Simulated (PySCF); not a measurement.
# C₂H₈BNO: core binding energies at several levels of theory, part 2 of 3

PySCF 2.14.0. Atoms count from 0. Earlier steps stand in the parts before.

**6. Core-electron binding energies: PBE, X2C**

Job settings and geometry (Å):

```
{"job": {"kind": "xps", "xc": "PBE"}, "charge": 0, "multiplicity": 1}
C      1.348168    -1.251594    -0.143694
C      1.115456     0.043870    -0.391380
B     -0.258694     0.855568    -0.283725
N     -1.445277    -0.232353     0.153500
O     -0.299861     1.876111     0.723576
H      0.554363    -1.949293     0.160728
H      2.339075    -1.710296    -0.236752
H      1.990171     0.637274    -0.699607
H     -0.671637     1.256879    -1.376109
H     -2.285388     0.309390     0.356704
H     -1.651233    -0.898311    -0.591375
H     -1.189062    -0.749606     0.997079
H      0.453247     1.798474     1.313836
```

Method: delta-SCF UKS PBE, pcX-2 on the ionised atom, pcseg-1 elsewhere, spin-free X2C.

The program printed:

```text
ground state, core basis on atom 0 (C), 141 functions
  cycle   1  E = -235.50083754  |g| = 8.56e-01
  cycle   2  E = -234.23711928  |g| = 2.34e+00
  cycle   3  E = -235.63422293  |g| = 3.80e-01
  cycle   4  E = -235.66534671  |g| = 1.80e-01
  cycle   5  E = -235.67186529  |g| = 6.84e-02
  cycle   6  E = -235.67278708  |g| = 3.20e-02
  cycle   7  E = -235.67307992  |g| = 5.55e-03
  cycle   8  E = -235.67308637  |g| = 2.04e-03
  cycle   9  E = -235.67308607  |g| = 4.28e-04
  E(ground) = -235.67340922 Eh
hole in C 1s of atom 0
  cycle   1  E = -224.48136231  |g| = 1.52e+00
  cycle   2  E = -222.17226194  |g| = 2.41e+00
  cycle   3  E = -224.65030774  |g| = 9.42e-01
  cycle   4  E = -224.97858743  |g| = 4.13e-01
  cycle   5  E = -225.03535872  |g| = 1.79e-01
  cycle   6  E = -225.05032912  |g| = 4.35e-02
  cycle   7  E = -225.05131504  |g| = 1.13e-02
  cycle   8  E = -225.05136202  |g| = 4.93e-03
  cycle   9  E = -225.05137463  |g| = 1.26e-03
  cycle  10  E = -225.05137625  |g| = 6.07e-04
  cycle  11  E = -225.05137544  |g| = 3.21e-04
  E(ion) = -225.05176663 Eh   <S^2> = 0.7678   hole on atom = 1.000   binding energy = 289.030 eV
ground state, core basis on atom 1 (C), 141 functions
  cycle   1  E = -235.67257811  |g| = 7.32e-02
  cycle   2  E = -235.67218423  |g| = 4.24e-02
  cycle   3  E = -235.67150429  |g| = 6.52e-02
  cycle   4  E = -235.67265137  |g| = 6.36e-03
  cycle   5  E = -235.67266234  |g| = 7.38e-04
  cycle   6  E = -235.67266255  |g| = 3.25e-04
  E(ground) = -235.67310942 Eh
hole in C 1s of atom 1
  cycle   1  E = -224.49900443  |g| = 1.52e+00
  cycle   2  E = -221.86786426  |g| = 2.51e+00
  cycle   3  E = -224.53363161  |g| = 1.06e+00
  cycle   4  E = -224.98459499  |g| = 4.24e-01
  cycle   5  E = -225.03900242  |g| = 2.22e-01
  cycle   6  E = -225.05869067  |g| = 9.59e-02
  cycle   7  E = -225.06429456  |g| = 1.94e-02
  cycle   8  E = -225.06446299  |g| = 7.11e-03
  cycle   9  E = -225.06448978  |g| = 2.88e-03
  cycle  10  E = -225.06449685  |g| = 1.08e-03
  cycle  11  E = -225.06449788  |g| = 5.46e-04
  cycle  12  E = -225.06449926  |g| = 1.66e-04
  E(ion) = -225.06493592 Eh   <S^2> = 0.7764   hole on atom = 1.000   binding energy = 288.663 eV
ground state, core basis on atom 2 (B), 141 functions
  cycle   1  E = -235.66927288  |g| = 5.68e-02
  cycle   2  E = -235.66922352  |g| = 2.09e-02
  cycle   3  E = -235.66912959  |g| = 2.84e-02
  cycle   4  E = -235.66931127  |g| = 8.71e-03
  cycle   5  E = -235.66932986  |g| = 1.06e-03
  cycle   6  E = -235.66933084  |g| = 3.65e-04
  E(ground) = -235.66970911 Eh
hole in B 1s of atom 2
  cycle   1  E = -228.11206703  |g| = 1.19e+00
  cycle   2  E = -227.20581299  |g| = 1.76e+00
  cycle   3  E = -228.43072489  |g| = 4.39e-01
  cycle   4  E = -228.45426393  |g| = 3.73e-01
  cycle   5  E = -228.52367577  |g| = 7.51e-02
  cycle   6  E = -228.52595062  |g| = 3.45e-02
  cycle   7  E = -228.52646909  |g| = 1.02e-02
  cycle   8  E = -228.52651356  |g| = 2.46e-03
  cycle   9  E = -228.52651688  |g| = 1.07e-03
  cycle  10  E = -228.52651605  |g| = 2.79e-04
  E(ion) = -228.52687997 Eh   <S^2> = 0.7610   hole on atom = 1.000   binding energy = 194.366 eV
ground state, core basis on atom 3 (N), 141 functions
  cycle   1  E = -235.68254340  |g| = 9.09e-02
  cycle   2  E = -235.68239793  |g| = 3.35e-02
  cycle   3  E = -235.68220902  |g| = 4.54e-02
  cycle   4  E = -235.68262026  |g| = 4.64e-03
  cycle   5  E = -235.68262545  |g| = 9.69e-04
  cycle   6  E = -235.68262533  |g| = 3.68e-04
  E(ground) = -235.68295292 Eh
hole in N 1s of atom 3
  cycle   1  E = -220.06138665  |g| = 1.87e+00
  cycle   2  E = -214.73343696  |g| = 3.47e+00
  cycle   3  E = -220.35122882  |g| = 8.62e-01
  cycle   4  E = -220.54401160  |g| = 6.75e-01
  cycle   5  E = -220.69769067  |g| = 2.63e-01
  cycle   6  E = -220.72981011  |g| = 8.16e-02
  cycle   7  E = -220.73259620  |g| = 3.85e-02
  cycle   8  E = -220.73333496  |g| = 1.39e-02
  cycle   9  E = -220.73343264  |g| = 1.86e-03
  cycle  10  E = -220.73343484  |g| = 6.31e-04
  cycle  11  E = -220.73343367  |g| = 1.74e-04
  E(ion) = -220.73382491 Eh   <S^2> = 0.7585   hole on atom = 1.000   binding energy = 406.786 eV
ground state, core basis on atom 4 (O), 141 functions
  cycle   1  E = -235.69995633  |g| = 1.12e-01
  cycle   2  E = -235.69955774  |g| = 5.35e-02
  cycle   3  E = -235.69899307  |g| = 7.68e-02
  cycle   4  E = -235.70007700  |g| = 7.63e-03
  cycle   5  E = -235.70008820  |g| = 1.91e-03
  cycle   6  E = -235.70009034  |g| = 6.84e-04
  cycle   7  E = -235.70009073  |g| = 1.00e-04
  E(ground) = -235.70068026 Eh
hole in O 1s of atom 4
  cycle   1  E = -215.18116528  |g| = 2.24e+00
  cycle   2  E = -213.55907892  |g| = 2.68e+00
  cycle   3  E = -215.74253146  |g| = 6.91e-01
  cycle   4  E = -215.87294380  |g| = 4.42e-01
  cycle   5  E = -215.96175483  |g| = 2.29e-01
  cycle   6  E = -215.98695415  |g| = 8.52e-02
  cycle   7  E = -215.99085425  |g| = 8.91e-03
  cycle   8  E = -215.99088610  |g| = 2.66e-03
  cycle   9  E = -215.99088969  |g| = 8.56e-04
  cycle  10  E = -215.99089044  |g| = 3.72e-04
  E(ion) = -215.99149909 Eh   <S^2> = 0.7563   hole on atom = 1.000   binding energy = 536.314 eV
```

Run time: 19 s. Hardware: 1 thread of Arm Neoverse V2, shared host; peak memory 0.51 GiB.

The holes in one table. −ε is the ground-state orbital energy:

| hole | stands for | environment | ΔSCF (eV) | −ε (eV) | ⟨S²⟩ |
| --- | --- | --- | --- | --- | --- |
| C1s on C0 | C0 | terminal =CH2 carbon | 289.03 | 268.6 | 0.768 |
| C1s on C1 | C1 | alkene CH | 288.66 | 268.2 | 0.776 |
| B1s on B2 | B2 | boron bonded to C, N, O, H | 194.37 | 176.3 | 0.761 |
| N1s on N3 | N3 | donor nitrogen of a Lewis adduct | 406.79 | 382.6 | 0.759 |
| O1s on O4 | O4 | oxygen bonded to B, H | 536.31 | 509.3 | 0.756 |

**7. Core holes by ΔSCF: HF, X2C**

The job, as its differences from that of step 6:

```diff
@@ -1,2 +1,2 @@
-{"job": {"kind": "xps", "xc": "PBE"}, "charge": 0, "multiplicity": 1}
+{"job": {"kind": "xps", "xc": "HF"}, "charge": 0, "multiplicity": 1}
 C      1.348168    -1.251594    -0.143694
```

Method: delta-SCF UKS HF, pcX-2 on the ionised atom, pcseg-1 elsewhere, spin-free X2C.

The program printed:

```text
ground state, core basis on atom 0 (C), 141 functions
  cycle   1  E = -234.39275021  |g| = 6.05e-01
  cycle   2  E = -234.47234097  |g| = 3.28e-01
  cycle   3  E = -234.49295184  |g| = 6.92e-02
  cycle   4  E = -234.49446947  |g| = 1.05e-02
  cycle   5  E = -234.49451988  |g| = 3.98e-03
  cycle   6  E = -234.49452699  |g| = 1.36e-03
  cycle   7  E = -234.49452865  |g| = 6.24e-04
  cycle   8  E = -234.49452890  |g| = 1.48e-04
  E(ground) = -234.49452890 Eh
hole in C 1s of atom 0
  cycle   1  E = -223.27483162  |g| = 1.49e+00
  cycle   2  E = -223.60217486  |g| = 8.51e-01
  cycle   3  E = -223.83999668  |g| = 1.16e-01
  cycle   4  E = -223.84700753  |g| = 3.35e-02
  cycle   5  E = -223.84809861  |g| = 2.00e-02
  cycle   6  E = -223.84920051  |g| = 1.20e-02
  cycle   7  E = -223.84982434  |g| = 7.94e-03
  cycle   8  E = -223.85017486  |g| = 4.24e-03
  cycle   9  E = -223.85028271  |g| = 1.99e-03
  cycle  10  E = -223.85030143  |g| = 8.13e-04
  cycle  11  E = -223.85030329  |g| = 3.91e-04
  E(ion) = -223.85030329 Eh   <S^2> = 0.8576   hole on atom = 1.000   binding energy = 289.644 eV
ground state, core basis on atom 1 (C), 141 functions
  cycle   1  E = -234.49481857  |g| = 2.45e-02
  cycle   2  E = -234.49486867  |g| = 4.02e-03
  cycle   3  E = -234.49487262  |g| = 2.55e-03
  cycle   4  E = -234.49487413  |g| = 4.05e-04
  E(ground) = -234.49487413 Eh
hole in C 1s of atom 1
  cycle   1  E = -223.29545751  |g| = 1.49e+00
  cycle   2  E = -223.59216499  |g| = 8.87e-01
  cycle   3  E = -223.85402380  |g| = 1.39e-01
  cycle   4  E = -223.86332674  |g| = 3.94e-02
  cycle   5  E = -223.86471840  |g| = 2.33e-02
  cycle   6  E = -223.86639673  |g| = 1.88e-02
  cycle   7  E = -223.86789672  |g| = 1.67e-02
  cycle   8  E = -223.86972780  |g| = 1.43e-02
  cycle   9  E = -223.87205715  |g| = 5.66e-03
  cycle  10  E = -223.87212043  |g| = 2.85e-03
  cycle  11  E = -223.87216366  |g| = 1.54e-03
  cycle  12  E = -223.87216865  |g| = 4.91e-04
  E(ion) = -223.87216865 Eh   <S^2> = 1.0657   hole on atom = 1.000   binding energy = 289.059 eV
ground state, core basis on atom 2 (B), 141 functions
  cycle   1  E = -234.49092526  |g| = 2.81e-02
  cycle   2  E = -234.49104643  |g| = 5.13e-03
  cycle   3  E = -234.49105379  |g| = 1.94e-03
  cycle   4  E = -234.49105488  |g| = 4.23e-04
  E(ground) = -234.49105488 Eh
hole in B 1s of atom 2
  cycle   1  E = -226.91291527  |g| = 1.17e+00
  cycle   2  E = -227.21293524  |g| = 4.91e-01
  cycle   3  E = -227.30845792  |g| = 1.11e-01
  cycle   4  E = -227.31413991  |g| = 3.08e-02
  cycle   5  E = -227.31473173  |g| = 1.35e-02
  cycle   6  E = -227.31504380  |g| = 8.09e-03
  cycle   7  E = -227.31522223  |g| = 4.09e-03
  cycle   8  E = -227.31527325  |g| = 2.41e-03
  cycle   9  E = -227.31529437  |g| = 1.99e-03
  cycle  10  E = -227.31531011  |g| = 1.91e-03
  cycle  11  E = -227.31533166  |g| = 1.86e-03
  cycle  12  E = -227.31536529  |g| = 1.81e-03
  cycle  13  E = -227.31547508  |g| = 1.62e-03
  cycle  14  E = -227.31563319  |g| = 1.01e-03
  cycle  15  E = -227.31563345  |g| = 5.52e-04
  cycle  16  E = -227.31564205  |g| = 2.53e-04
  E(ion) = -227.31564205 Eh   <S^2> = 0.8453   hole on atom = 1.000   binding energy = 195.253 eV
ground state, core basis on atom 3 (N), 141 functions
  cycle   1  E = -234.50476263  |g| = 2.82e-02
  cycle   2  E = -234.50482953  |g| = 4.04e-03
  cycle   3  E = -234.50483304  |g| = 2.10e-03
  cycle   4  E = -234.50483394  |g| = 3.66e-04
  E(ground) = -234.50483394 Eh
hole in N 1s of atom 3
  cycle   1  E = -218.85899683  |g| = 1.84e+00
  cycle   2  E = -219.28842943  |g| = 9.54e-01
  cycle   3  E = -219.52324345  |g| = 1.06e-01
  cycle   4  E = -219.52701914  |g| = 2.38e-02
  cycle   5  E = -219.52746851  |g| = 1.53e-02
  cycle   6  E = -219.52775377  |g| = 6.78e-03
  cycle   7  E = -219.52783422  |g| = 1.82e-03
  cycle   8  E = -219.52783921  |g| = 5.61e-04
  cycle   9  E = -219.52783956  |g| = 1.73e-04
  E(ion) = -219.52783956 Eh   <S^2> = 0.7760   hole on atom = 1.000   binding energy = 407.545 eV
ground state, core basis on atom 4 (O), 141 functions
  cycle   1  E = -234.52380455  |g| = 3.75e-02
  cycle   2  E = -234.52391981  |g| = 8.72e-03
  cycle   3  E = -234.52393210  |g| = 3.92e-03
  cycle   4  E = -234.52393507  |g| = 3.96e-04
  E(ground) = -234.52393507 Eh
hole in O 1s of atom 4
  cycle   1  E = -214.00289919  |g| = 2.20e+00
  cycle   2  E = -214.53751974  |g| = 1.12e+00
  cycle   3  E = -214.80065156  |g| = 9.89e-02
  cycle   4  E = -214.80349752  |g| = 2.06e-02
  cycle   5  E = -214.80387067  |g| = 1.10e-02
  cycle   6  E = -214.80400347  |g| = 4.12e-03
  cycle   7  E = -214.80402436  |g| = 1.41e-03
  cycle   8  E = -214.80402754  |g| = 7.20e-04
  cycle   9  E = -214.80402888  |g| = 5.32e-04
  cycle  10  E = -214.80403003  |g| = 4.94e-04
  E(ion) = -214.80403003 Eh   <S^2> = 0.7682   hole on atom = 1.000   binding energy = 536.606 eV
```

It took 16 s on 1 thread of Arm Neoverse V2, shared host; peak memory 0.48 GiB.

Binding energies by hole, beside the orbital energy of the ground state; the difference holds orbital relaxation and, for a density functional, its self-interaction error:

| hole | stands for | environment | ΔSCF (eV) | −ε (eV) | ⟨S²⟩ |
| --- | --- | --- | --- | --- | --- |
| C1s on C0 | C0 | terminal =CH2 carbon | 289.64 (doubtful) | 305.3 | 0.858 |
| C1s on C1 | C1 | alkene CH | 289.06 (doubtful) | 304.8 | 1.066 |
| B1s on B2 | B2 | boron bonded to C, N, O, H | 195.25 | 206.2 | 0.845 |
| N1s on N3 | N3 | donor nitrogen of a Lewis adduct | 407.54 | 425.7 | 0.776 |
| O1s on O4 | O4 | oxygen bonded to B, H | 536.61 | 558.4 | 0.768 |

Doubtful: the ion did not converge, its hole moved, or its ⟨S²⟩ is well above 0.75. Rows just under that mark are hardly safer.

**8. Core holes by ΔSCF: SCAN, X2C**

The job, as its differences from that of step 7:

```diff
@@ -1,2 +1,2 @@
-{"job": {"kind": "xps", "xc": "HF"}, "charge": 0, "multiplicity": 1}
+{"job": {"kind": "xps", "basis": "pcX-1"}, "charge": 0, "multiplicity": 1}
 C      1.348168    -1.251594    -0.143694
```

Method: delta-SCF UKS SCAN, pcX-1 on the ionised atom, pcseg-1 elsewhere, spin-free X2C.

The program printed:

```text
ground state, core basis on atom 0 (C), 120 functions
  cycle   1  E = -235.69399615  |g| = 7.94e-01
  cycle   2  E = -235.35724552  |g| = 1.47e+00
  cycle   3  E = -235.82719304  |g| = 2.28e-01
  cycle   4  E = -235.83883706  |g| = 6.60e-02
  cycle   5  E = -235.83971538  |g| = 2.64e-02
  cycle   6  E = -235.83986287  |g| = 1.20e-02
  cycle   7  E = -235.83990226  |g| = 2.49e-03
  cycle   8  E = -235.83990236  |g| = 9.51e-04
  cycle   9  E = -235.83990289  |g| = 2.22e-04
  E(ground) = -235.85119049 Eh
hole in C 1s of atom 0
  cycle   1  E = -224.61651000  |g| = 1.50e+00
  cycle   2  E = -222.86470542  |g| = 2.14e+00
  cycle   3  E = -224.86996596  |g| = 8.32e-01
  cycle   4  E = -225.13661857  |g| = 3.44e-01
  cycle   5  E = -225.17861051  |g| = 1.46e-01
  cycle   6  E = -225.18819516  |g| = 3.25e-02
  cycle   7  E = -225.18874873  |g| = 8.15e-03
  cycle   8  E = -225.18878605  |g| = 4.44e-03
  cycle   9  E = -225.18880063  |g| = 1.79e-03
  cycle  10  E = -225.18880521  |g| = 5.99e-04
  cycle  11  E = -225.18880527  |g| = 2.32e-04
  E(ion) = -225.19959118 Eh   <S^2> = 0.7809   hole on atom = 1.000   binding energy = 289.845 eV
ground state, core basis on atom 1 (C), 120 functions
  cycle   1  E = -235.83901653  |g| = 5.69e-02
  cycle   2  E = -235.83592407  |g| = 1.19e-01
  cycle   3  E = -235.83980507  |g| = 5.59e-03
  cycle   4  E = -235.83981281  |g| = 2.85e-03
  cycle   5  E = -235.83981443  |g| = 7.34e-04
  cycle   6  E = -235.83981481  |g| = 2.87e-04
  E(ground) = -235.85143082 Eh
hole in C 1s of atom 1
  cycle   1  E = -224.63301287  |g| = 1.50e+00
  cycle   2  E = -222.64117694  |g| = 2.26e+00
  cycle   3  E = -224.80134440  |g| = 9.22e-01
  cycle   4  E = -225.14126037  |g| = 3.71e-01
  cycle   5  E = -225.18866936  |g| = 1.70e-01
  cycle   6  E = -225.20090283  |g| = 6.14e-02
  cycle   7  E = -225.20317999  |g| = 1.38e-02
  cycle   8  E = -225.20335554  |g| = 8.02e-03
  cycle   9  E = -225.20347005  |g| = 5.60e-03
  cycle  10  E = -225.20356722  |g| = 4.52e-03
  cycle  11  E = -225.20363506  |g| = 2.95e-03
  cycle  12  E = -225.20366948  |g| = 1.26e-03
  cycle  13  E = -225.20367441  |g| = 4.62e-04
  E(ion) = -225.21424050 Eh   <S^2> = 0.8374   hole on atom = 1.000   binding energy = 289.453 eV
ground state, core basis on atom 2 (B), 120 functions
  cycle   1  E = -235.83658236  |g| = 3.82e-02
  cycle   2  E = -235.83569977  |g| = 6.45e-02
  cycle   3  E = -235.83684529  |g| = 1.05e-02
  cycle   4  E = -235.83687245  |g| = 4.20e-03
  cycle   5  E = -235.83687802  |g| = 5.63e-04
  cycle   6  E = -235.83687713  |g| = 3.58e-04
  E(ground) = -235.85057539 Eh
hole in B 1s of atom 2
  cycle   1  E = -228.26157537  |g| = 1.18e+00
  cycle   2  E = -227.68906990  |g| = 1.49e+00
  cycle   3  E = -228.58681427  |g| = 3.88e-01
  cycle   4  E = -228.62451998  |g| = 2.72e-01
  cycle   5  E = -228.66129923  |g| = 5.12e-02
  cycle   6  E = -228.66244666  |g| = 2.23e-02
  cycle   7  E = -228.66265625  |g| = 8.58e-03
  cycle   8  E = -228.66268311  |g| = 5.94e-03
  cycle   9  E = -228.66270581  |g| = 1.90e-03
  cycle  10  E = -228.66271332  |g| = 1.61e-03
  cycle  11  E = -228.66272137  |g| = 1.23e-03
  cycle  12  E = -228.66273147  |g| = 1.05e-03
  cycle  13  E = -228.66274755  |g| = 7.03e-04
  cycle  14  E = -228.66275524  |g| = 4.38e-04
  E(ion) = -228.67728559 Eh   <S^2> = 0.7738   hole on atom = 1.000   binding energy = 195.195 eV
ground state, core basis on atom 3 (N), 120 functions
  cycle   1  E = -235.83943189  |g| = 3.78e-02
  cycle   2  E = -235.83912414  |g| = 5.23e-02
  cycle   3  E = -235.83966134  |g| = 5.02e-03
  cycle   4  E = -235.83965989  |g| = 5.49e-03
  cycle   5  E = -235.83966607  |g| = 7.83e-04
  cycle   6  E = -235.83966778  |g| = 1.64e-04
  E(ground) = -235.84931966 Eh
hole in N 1s of atom 3
  cycle   1  E = -220.18120812  |g| = 1.85e+00
  cycle   2  E = -217.41739138  |g| = 2.74e+00
  cycle   3  E = -220.61506408  |g| = 6.70e-01
  cycle   4  E = -220.78422938  |g| = 4.03e-01
  cycle   5  E = -220.84260878  |g| = 1.62e-01
  cycle   6  E = -220.85194054  |g| = 5.55e-02
  cycle   7  E = -220.85341416  |g| = 1.12e-02
  cycle   8  E = -220.85344496  |g| = 9.06e-03
  cycle   9  E = -220.85349152  |g| = 1.62e-03
  cycle  10  E = -220.85349327  |g| = 6.15e-04
  cycle  11  E = -220.85349381  |g| = 2.04e-04
  E(ion) = -220.86335956 Eh   <S^2> = 0.7639   hole on atom = 1.000   binding energy = 407.789 eV
ground state, core basis on atom 4 (O), 120 functions
  cycle   1  E = -235.84016612  |g| = 4.11e-02
  cycle   2  E = -235.83984441  |g| = 5.22e-02
  cycle   3  E = -235.84042636  |g| = 4.83e-03
  cycle   4  E = -235.84043182  |g| = 1.06e-03
  cycle   5  E = -235.84043195  |g| = 3.03e-04
  E(ground) = -235.84917886 Eh
hole in O 1s of atom 4
  cycle   1  E = -215.29335281  |g| = 2.21e+00
  cycle   2  E = -214.45240256  |g| = 2.28e+00
  cycle   3  E = -215.93521990  |g| = 5.71e-01
  cycle   4  E = -216.01388880  |g| = 3.52e-01
  cycle   5  E = -216.07752420  |g| = 1.47e-01
  cycle   6  E = -216.08898114  |g| = 4.86e-02
  cycle   7  E = -216.09020331  |g| = 6.16e-03
  cycle   8  E = -216.09022485  |g| = 2.38e-03
  cycle   9  E = -216.09022807  |g| = 1.08e-03
  cycle  10  E = -216.09022955  |g| = 6.00e-04
  cycle  11  E = -216.09023070  |g| = 5.31e-04
  cycle  12  E = -216.09023212  |g| = 4.86e-04
  E(ion) = -216.10189199 Eh   <S^2> = 0.7611   hole on atom = 1.000   binding energy = 537.351 eV
```

It took 27 s on 1 thread of Arm Neoverse V2, shared host; peak memory 0.41 GiB.

The holes in one table. −ε is the ground-state orbital energy:

| hole | stands for | environment | ΔSCF (eV) | −ε (eV) | ⟨S²⟩ |
| --- | --- | --- | --- | --- | --- |
| C1s on C0 | C0 | terminal =CH2 carbon | 289.84 | 273.0 | 0.781 |
| C1s on C1 | C1 | alkene CH | 289.45 | 272.6 | 0.837 |
| B1s on B2 | B2 | boron bonded to C, N, O, H | 195.20 | 179.2 | 0.774 |
| N1s on N3 | N3 | donor nitrogen of a Lewis adduct | 407.79 | 387.9 | 0.764 |
| O1s on O4 | O4 | oxygen bonded to B, H | 537.35 | 515.1 | 0.761 |

[end of part 2 of 3]
